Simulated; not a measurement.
**The pair BF₄···H₂S, charge −1: a pair, distance and angle**

A grid of calculations on the pair BF₄···H₂S, charge −1, to see where the energy is lowest and how it rises around there.

Program: an electronic-structure code. Level of theory: RHF/def2-SVPD. These are calculated values, not measurements.

### 1 The starting structure

8 atoms, charge -1, spin multiplicity 1.

Atoms are counted from 1 here; the program's logs count them from 0.

Bond lengths: F1–B2 1.423 Å, B2–F3 1.413 Å, B2–F4 1.448 Å, B2–F5 1.413 Å, S6–H7 1.382 Å, S6–H8 1.362 Å. Angles: F1–B2–F3 110.1°, F1–B2–F4 108.4°, F1–B2–F5 110.1°, F3–B2–F4 108.8°, F3–B2–F5 110.6°, F4–B2–F5 108.8°, H7–S6–H8 89.5°.

Coordinates:

```xyz
8

F    -0.9645    0.6825   -0.4119
B    -0.0330    0.0185   -1.2588
F     0.6892    0.9641   -2.0216
F     0.8956   -0.7191   -0.4288
F    -0.7081   -0.8908   -2.1046
S     0.2391   -0.1604    2.6770
H     0.6483   -0.4872    1.3985
H    -0.7666    0.5925    2.1503
```

This geometry comes from a loose relaxation at PBE in a small basis, which is not shown.

### 2 The minimum at this level

File input.yaml:

```yaml
crystal:
  periodic: [false, false, false]
  atoms:
    - { symbol: F, position_ang: [-0.96449, 0.682453, -0.411862] }
    - { symbol: B, position_ang: [-0.033031, 0.018498, -1.258837] }
    - { symbol: F, position_ang: [0.689165, 0.964129, -2.021622] }
    - { symbol: F, position_ang: [0.895576, -0.719126, -0.428764] }
    - { symbol: F, position_ang: [-0.708065, -0.890807, -2.104593] }
    - { symbol: S, position_ang: [0.239081, -0.160404, 2.677029] }
    - { symbol: H, position_ang: [0.648327, -0.487202, 1.398535] }
    - { symbol: H, position_ang: [-0.766563, 0.592459, 2.150314] }
total_charge: -1
basis:
  gaussian: { orbitals: def2-SVPD }
hamiltonian:
  xc: hf
output:
  forces: true
relax:
  f_tol: 0.003
  max_steps: 120
```

Started as:

```sh
$ dft run input.yaml --threads 1 --pin off --max-ram 2560MiB --backend cpu --events-out ev --progress --plain --runs-dir out
```

What it wrote, cut to the lines that bear on the results:

```text
Warning: RAYON_NUM_THREADS=1 ignored (pool sized by the plan → 1); use --threads N
[...]
Functional definition: HF
[...]
1559 factors; integrals over basis functions are off by at most 3.0e-4 eV
[...]
mean field -22340.68317116 eV, -821.0049634811 hartree, gradient 1.3e-5 eV, S^2 0.000000; 0 other end points of the search recorded, 0 dependent functions left out
[...]
reference -22340.68317116 eV, -821.0049634811 hartree; 30, 30 occupied and 125, 125 virtual orbitals, 1559 factors
relax step   1: F+E_penalty+E_count = -22340.68317116 eV  Δ(F+E_penalty+E_count) = +0.000e0 eV  max|allowed force component| = 1.302e0 eV/Å  Δτ_max = 0.0000 Å  (34 SCF iters, accepted)
[...]
relax step   5: F+E_penalty+E_count = -22340.83585227 eV  Δ(F+E_penalty+E_count) = -6.541e-4 eV  max|allowed force component| = 4.782e-2 eV/Å  Δτ_max = 0.0237 Å  (34 SCF iters, accepted)
[...]
relax step   9: F+E_penalty+E_count = -22340.83728744 eV  Δ(F+E_penalty+E_count) = -3.061e-5 eV  max|allowed force component| = 2.283e-2 eV/Å  Δτ_max = 0.0419 Å  (35 SCF iters, accepted)
[...]
relax step  13: F+E_penalty+E_count = -22340.83732676 eV  Δ(F+E_penalty+E_count) = +1.251e-5 eV  max|allowed force component| = 2.365e-2 eV/Å  Δτ_max = 0.0319 Å  (35 SCF iters, rejected (line search))
[...]
relax step  15: F+E_penalty+E_count = -22340.83734605 eV  Δ(F+E_penalty+E_count) = -8.791e-7 eV  max|allowed force component| = 3.818e-3 eV/Å  Δτ_max = 0.0010 Å  (34 SCF iters, accepted)
[...]
relax step  16: F+E_penalty+E_count = -22340.83734681 eV  Δ(F+E_penalty+E_count) = -7.586e-7 eV  max|allowed force component| = 8.441e-4 eV/Å  Δτ_max = 0.0031 Å  (35 SCF iters, accepted)
1559 factors; integrals over basis functions are off by at most 3.0e-4 eV
[...]
mean field -22340.83734681 eV, -821.0106293317 hartree, gradient 2.5e-5 eV, S^2 0.000000; 1 other end points of the search recorded, 0 dependent functions left out
[...]
reference -22340.83734681 eV, -821.0106293317 hartree; 30, 30 occupied and 125, 125 virtual orbitals, 1559 factors
Total energy: -22340.83734681 eV, -821.0106293317 hartree
Atom 0 at    -0.900429     0.681113    -0.446336 Å, force     0.000454    -0.000188    -0.000520 eV/Å
Atom 1 at    -0.029302     0.026065    -1.323131 Å, force     0.000408    -0.000335    -0.000182 eV/Å
Atom 2 at     0.626900     0.960865    -2.113131 Å, force    -0.000457    -0.000480     0.000671 eV/Å
Atom 3 at     0.912684    -0.689869    -0.569061 Å, force    -0.000844     0.000600    -0.000675 eV/Å
Atom 4 at    -0.746891    -0.855185    -2.121259 Å, force     0.000467     0.000468     0.000724 eV/Å
Atom 5 at     0.156897    -0.126795     2.789792 Å, force     0.000240    -0.000072    -0.000418 eV/Å
Atom 6 at     0.740950    -0.565490     1.668658 Å, force    -0.000173     0.000012     0.000349 eV/Å
Atom 7 at    -0.760808     0.569296     2.114669 Å, force    -0.000096    -0.000004     0.000051 eV/Å
Dipole moment:    -0.001297    -0.001104     0.692558 e Å
```

It took 1.7 min on 1 thread of Arm Neoverse V1, shared host; peak memory 0.39 GiB.

The steps of the relaxation:

```
step  energy from step 1 (eV)  largest force component (eV/Å)
   1                   0.0000                          1.3020
   2                  -0.1260                          0.4890
   3                  -0.1507                          0.1301
   4                  -0.1520                          0.0672
   5                  -0.1527                          0.0478
   6                  -0.1528                          0.1227
   7                  -0.1540                          0.0309
   8                  -0.1541                          0.0039
   9                  -0.1541                          0.0228
  10                  -0.1541                          0.0155
  11                  -0.1542                          0.0007
  12                  -0.1542                          0.0025
  13                  -0.1542                          0.0237
  14                  -0.1542                          0.0070
  15                  -0.1542                          0.0038
  16                  -0.1542                          0.0008
```

Bonds that changed most:

```
 bond  before (Å)  after (Å)  change (Å)
B2–F4       1.448      1.403      -0.045
S6–H7       1.382      1.338      -0.044
S6–H8       1.362      1.335      -0.027
B2–F5       1.413      1.389      -0.025
B2–F3       1.413      1.389      -0.025
F1–B2       1.423      1.399      -0.024
```

### 3 The part BF4− alone

File input.yaml:

```yaml
crystal:
  periodic: [false, false, false]
  atoms:
    - { symbol: F, position_ang: [-0.900429, 0.681113, -0.446336] }
    - { symbol: B, position_ang: [-0.029302, 0.026065, -1.323131] }
    - { symbol: F, position_ang: [0.6269, 0.960865, -2.113131] }
    - { symbol: F, position_ang: [0.912684, -0.689869, -0.569061] }
    - { symbol: F, position_ang: [-0.746891, -0.855185, -2.121259] }
total_charge: -1
basis:
  gaussian: { orbitals: def2-SVPD }
hamiltonian:
  xc: hf
output:
  forces: true
```

Started as:

```sh
$ dft run input.yaml --threads 1 --pin off --max-ram 2560MiB --backend cpu --events-out ev --progress --plain --runs-dir out
```

What it wrote, cut to the lines that bear on the results:

```text
Warning: RAYON_NUM_THREADS=1 ignored (pool sized by the plan → 1); use --threads N
[...]
[... 1 set-up line as earlier in the session ...]
[...]
1083 factors; integrals over basis functions are off by at most 3.3e-4 eV
[...]
mean field -11494.74387837 eV, -422.4240461127 hartree, gradient 3.0e-5 eV, S^2 0.000000; 0 other end points of the search recorded, 0 dependent functions left out
[...]
reference -11494.74387837 eV, -422.4240461127 hartree; 21, 21 occupied and 91, 91 virtual orbitals, 1083 factors
Total energy: -11494.74387837 eV, -422.4240461127 hartree
Atom 0 at    -0.900429     0.681113    -0.446336 Å, force     0.002340    -0.001319    -0.093203 eV/Å
Atom 1 at    -0.029302     0.026065    -1.323131 Å, force     0.101245    -0.078459     0.456744 eV/Å
Atom 2 at     0.626900     0.960865    -2.113131 Å, force     0.037147     0.081849    -0.119502 eV/Å
Atom 3 at     0.912684    -0.689869    -0.569061 Å, force    -0.072678     0.055388    -0.123934 eV/Å
Atom 4 at    -0.746891    -0.855185    -2.121259 Å, force    -0.068054    -0.057458    -0.120105 eV/Å
Dipole moment:    -0.005213     0.004037    -0.022841 e Å
```

Run time: 1.8 s. Hardware: 1 thread of Arm Neoverse V1, shared host; peak memory 0.2 GiB.

### 4 Reference: H₂S by itself

File input.yaml:

```yaml
crystal:
  periodic: [false, false, false]
  atoms:
    - { symbol: S, position_ang: [0.156897, -0.126795, 2.789792] }
    - { symbol: H, position_ang: [0.74095, -0.56549, 1.668658] }
    - { symbol: H, position_ang: [-0.760808, 0.569296, 2.114669] }
basis:
  gaussian: { orbitals: def2-SVPD }
hamiltonian:
  xc: hf
output:
  forces: true
```

Started as:

```sh
$ dft run input.yaml --threads 1 --pin off --max-ram 2560MiB --backend cpu --events-out ev --progress --plain --runs-dir out
```

What it wrote, cut to the lines that bear on the results:

```text
Warning: RAYON_NUM_THREADS=1 ignored (pool sized by the plan → 1); use --threads N
[...]
[... 1 set-up line as earlier in the session ...]
[...]
407 factors; integrals over basis functions are off by at most 1.1e-3 eV
[...]
mean field -10845.77071091 eV, -398.5747220985 hartree, gradient 6.7e-6 eV, S^2 0.000000; 0 other end points of the search recorded, 0 dependent functions left out
[...]
reference -10845.77071091 eV, -398.5747220985 hartree; 9, 9 occupied and 34, 34 virtual orbitals, 407 factors
Total energy: -10845.77071091 eV, -398.5747220985 hartree
Atom 0 at     0.156897    -0.126795     2.789792 Å, force     0.012004    -0.008475    -0.217687 eV/Å
Atom 1 at     0.740950    -0.565490     1.668658 Å, force     0.044644    -0.034120     0.125163 eV/Å
Atom 2 at    -0.760808     0.569296     2.114669 Å, force    -0.056648     0.042595     0.092524 eV/Å
Dipole moment:    -0.042954     0.033133    -0.229851 e Å
```

Wall time 0.21 s (1 thread of Arm Neoverse V1, shared host); peak memory 0.068 GiB.

### 5 Setting up the map

The axes are (1) distance F4···S6: 9 values from 2.930 to 4.930 Å; (2) turn of S6, H7, H8 about F4: 9 values from −120 to 120 °.

Nothing else is relaxed (both partners rigid). Energies count from the ion and the molecule far apart, frozen as in the relaxed pair, each in its own basis (no counterpoise correction). Points are written as (first, second).

Below, 2 of the grid's runs; all are launched alike.

### 6 Grid point (3.437 Å, 0°)

File input.yaml:

```yaml
crystal:
  periodic: [false, false, false]
  atoms:
    - { symbol: F, position_ang: [-0.900429, 0.681113, -0.446336] }
    - { symbol: B, position_ang: [-0.029302, 0.026065, -1.323131] }
    - { symbol: F, position_ang: [0.6269, 0.960865, -2.113131] }
    - { symbol: F, position_ang: [0.912684, -0.689869, -0.569061] }
    - { symbol: F, position_ang: [-0.746891, -0.855185, -2.121259] }
    - { symbol: S, position_ang: [0.168071, -0.13512, 2.740134] }
    - { symbol: H, position_ang: [0.752124, -0.573815, 1.619] }
    - { symbol: H, position_ang: [-0.749634, 0.560972, 2.065011] }
total_charge: -1
basis:
  gaussian: { orbitals: def2-SVPD }
hamiltonian:
  xc: hf
output:
  forces: true
```

Started as:

```sh
$ dft run input.yaml --threads 1 --pin off --max-ram 2560MiB --backend cpu --events-out ev --progress --plain --runs-dir out
```

What it wrote, cut to the lines that bear on the results:

```text
Warning: RAYON_NUM_THREADS=1 ignored (pool sized by the plan → 1); use --threads N
[...]
[... 1 set-up line as earlier in the session ...]
[...]
1490 factors; integrals over basis functions are off by at most 8.5e-4 eV
[...]
mean field -22340.83634236 eV, -821.0105924191 hartree, gradient 2.5e-5 eV, S^2 0.000000; 0 other end points of the search recorded, 0 dependent functions left out
[...]
reference -22340.83634236 eV, -821.0105924191 hartree; 30, 30 occupied and 125, 125 virtual orbitals, 1490 factors
Total energy: -22340.83634236 eV, -821.0105924191 hartree
Atom 0 at    -0.900429     0.681113    -0.446336 Å, force    -0.000055     0.000216    -0.009893 eV/Å
Atom 1 at    -0.029302     0.026065    -1.323131 Å, force    -0.010005     0.007664    -0.023195 eV/Å
Atom 2 at     0.626900     0.960865    -2.113131 Å, force    -0.001728    -0.005173     0.005944 eV/Å
Atom 3 at     0.912684    -0.689869    -0.569061 Å, force     0.007831    -0.005921    -0.020023 eV/Å
Atom 4 at    -0.746891    -0.855185    -2.121259 Å, force     0.004600     0.002925     0.006020 eV/Å
Atom 5 at     0.168071    -0.135120     2.740134 Å, force    -0.000201     0.000195     0.026867 eV/Å
Atom 6 at     0.752124    -0.573815     1.619000 Å, force    -0.004447     0.003210     0.012563 eV/Å
Atom 7 at    -0.749634     0.560972     2.065011 Å, force     0.004005    -0.003115     0.001716 eV/Å
Dipole moment:     0.001553    -0.003196     0.667237 e Å
```

It took 5.2 s on 1 thread of Arm Neoverse V1, shared host; peak memory 0.36 GiB.

That is −7 kcal/mol from the zero.

### 7 Point (3.688 Å, 120°)

Edit input.yaml of step 6 so:

```diff
@@ -8,5 +8,5 @@
     - { symbol: F, position_ang: [-0.746891, -0.855185, -2.121259] }
-    - { symbol: S, position_ang: [0.168071, -0.13512, 2.740134] }
-    - { symbol: H, position_ang: [0.752124, -0.573815, 1.619] }
-    - { symbol: H, position_ang: [-0.749634, 0.560972, 2.065011] }
+    - { symbol: S, position_ang: [3.761993, -2.846245, -1.481654] }
+    - { symbol: H, position_ang: [2.697438, -2.038751, -1.553674] }
+    - { symbol: H, position_ang: [3.752598, -2.844147, -0.146579] }
 total_charge: -1
```

Started as:

```sh
$ dft run input.yaml --threads 1 --pin off --max-ram 2560MiB --backend cpu --events-out ev --progress --plain --runs-dir out
```

What it wrote, cut to the lines that bear on the results:

```text
Warning: RAYON_NUM_THREADS=1 ignored (pool sized by the plan → 1); use --threads N
[...]
[... 1 set-up line as earlier in the session ...]
[...]
1490 factors; integrals over basis functions are off by at most 1.2e-3 eV
[...]
mean field -22340.77198063 eV, -821.0082271689 hartree, gradient 2.5e-5 eV, S^2 0.000000; 0 other end points of the search recorded, 0 dependent functions left out
[...]
reference -22340.77198063 eV, -821.0082271689 hartree; 30, 30 occupied and 125, 125 virtual orbitals, 1490 factors
Total energy: -22340.77198063 eV, -821.0082271689 hartree
Atom 0 at    -0.900429     0.681113    -0.446336 Å, force     0.088327    -0.066265    -0.115196 eV/Å
Atom 1 at    -0.029302     0.026065    -1.323131 Å, force    -0.185033     0.138766     0.339890 eV/Å
Atom 2 at     0.626900     0.960865    -2.113131 Å, force     0.062489    -0.004527    -0.075726 eV/Å
Atom 3 at     0.912684    -0.689869    -0.569061 Å, force     0.091377    -0.068957    -0.102049 eV/Å
Atom 4 at    -0.746891    -0.855185    -2.121259 Å, force     0.021777    -0.058675    -0.075972 eV/Å
Atom 5 at     3.761993    -2.846245    -1.481654 Å, force    -0.072885     0.055005     0.100442 eV/Å
Atom 6 at     2.697438    -2.038751    -1.553674 Å, force    -0.077022     0.058471    -0.068760 eV/Å
Atom 7 at     3.752598    -2.844147    -0.146579 Å, force     0.070970    -0.053818    -0.002630 eV/Å
Dipole moment:     0.825599    -0.625983     0.119558 e Å
```

Wall time 4.9 s (1 thread of Arm Neoverse V1, shared host); peak memory 0.35 GiB.

On the map this point reads −6 kcal/mol.

### 8 Energy over the grid

68 points were computed, and 13 have no value (skipped by design, atoms too close, or no result). Energies in kcal/mol, from the ion and the molecule far apart, frozen as in the relaxed pair, each in its own basis (no counterpoise correction):

| turn of S6, H7, H8 about F4 (°) ↓, distance F4···S6 (Å) → | 2.930 | 3.039 | 3.218 | 3.437 | 3.688 | 3.966 | 4.267 | 4.589 | 4.930 |
| --- | --- | --- | --- | --- | --- | --- | --- | --- | --- |
| 120 | −3 | −5 | −6 | −6 | −6 | −5 | −4 | −4 | −3 |
| 90 | −3 | −5 | −6 | −6 | −6 | −5 | −4 | −4 | −3 |
| 60 | −3 | −5 | −6 | −6 | −6 | −5 | −4 | −4 | −3 |
| 30 | −3 | −5 | −6 | −7 | −6 | −5 | −5 | −4 | −3 |
| 0 | −2 | −4 | −7 | −7 | −7 | −6 | −6 | −5 | −4 |
| −30 | 164 | 121 | 72 | 35 | 12 | 0 | −5 | −6 | −6 |
| −60 | – | – | – | 602 | 378 | 195 | 80 | 23 | 1 |
| −90 | – | – | – | – | – | – | 92 | 23 | 0 |
| −120 | – | – | – | – | 252 | 116 | 44 | 11 | −2 |

The largest force on an atom (eV/Å) at each point:

| turn of S6, H7, H8 about F4 (°) ↓, distance F4···S6 (Å) → | 2.930 | 3.039 | 3.218 | 3.437 | 3.688 | 3.966 | 4.267 | 4.589 | 4.930 |
| --- | --- | --- | --- | --- | --- | --- | --- | --- | --- |
| 120 | 0.8 | 0.7 | 0.5 | 0.5 | 0.4 | 0.4 | 0.4 | 0.4 | 0.4 |
| 90 | 0.7 | 0.6 | 0.4 | 0.4 | 0.3 | 0.3 | 0.3 | 0.4 | 0.4 |
| 60 | 0.6 | 0.5 | 0.4 | 0.3 | 0.3 | 0.3 | 0.3 | 0.3 | 0.4 |
| 30 | 0.7 | 0.4 | 0.3 | 0.2 | 0.2 | 0.3 | 0.3 | 0.3 | 0.4 |
| 0 | 0.8 | 0.5 | 0.2 | 0.0 | 0.1 | 0.2 | 0.2 | 0.3 | 0.3 |
| −30 | 20.8 | 15.6 | 10.2 | 5.8 | 2.8 | 1.1 | 0.4 | 0.4 | 0.4 |
| −60 | – | – | – | 48.4 | 32.9 | 22.4 | 10.9 | 4.2 | 1.2 |
| −90 | – | – | – | – | – | – | 14.7 | 4.2 | 1.3 |
| −120 | – | – | – | – | 18.5 | 9.3 | 4.5 | 2.1 | 1.3 |

### 9 Outcome

| quantity | value |
| --- | --- |
| lowest point | (3.437 Å, 0°), −7 kcal/mol |
| highest computed point (blank points may lie higher) | (3.437 Å, −60°), 609 kcal/mol above the lowest |
| largest force on an atom (eV/Å) | 0.0 at (3.437 Å, 0°) to 48.4 at (3.437 Å, −60°); 0.0 at the lowest point |
| time for the whole task | 8.5 min on 1 thread, shared host |

The lowest computed point is at (3.437 Å, 0°), −7 kcal/mol from the ion and the molecule far apart, frozen as in the relaxed pair, each in its own basis (no counterpoise correction). The grid is coarse, so the true minimum lies between grid points and may sit elsewhere than the lowest one. The highest computed point, (3.437 Å, −60°), lies 609 kcal/mol above the lowest. Without a counterpoise correction the wells come out somewhat too deep.
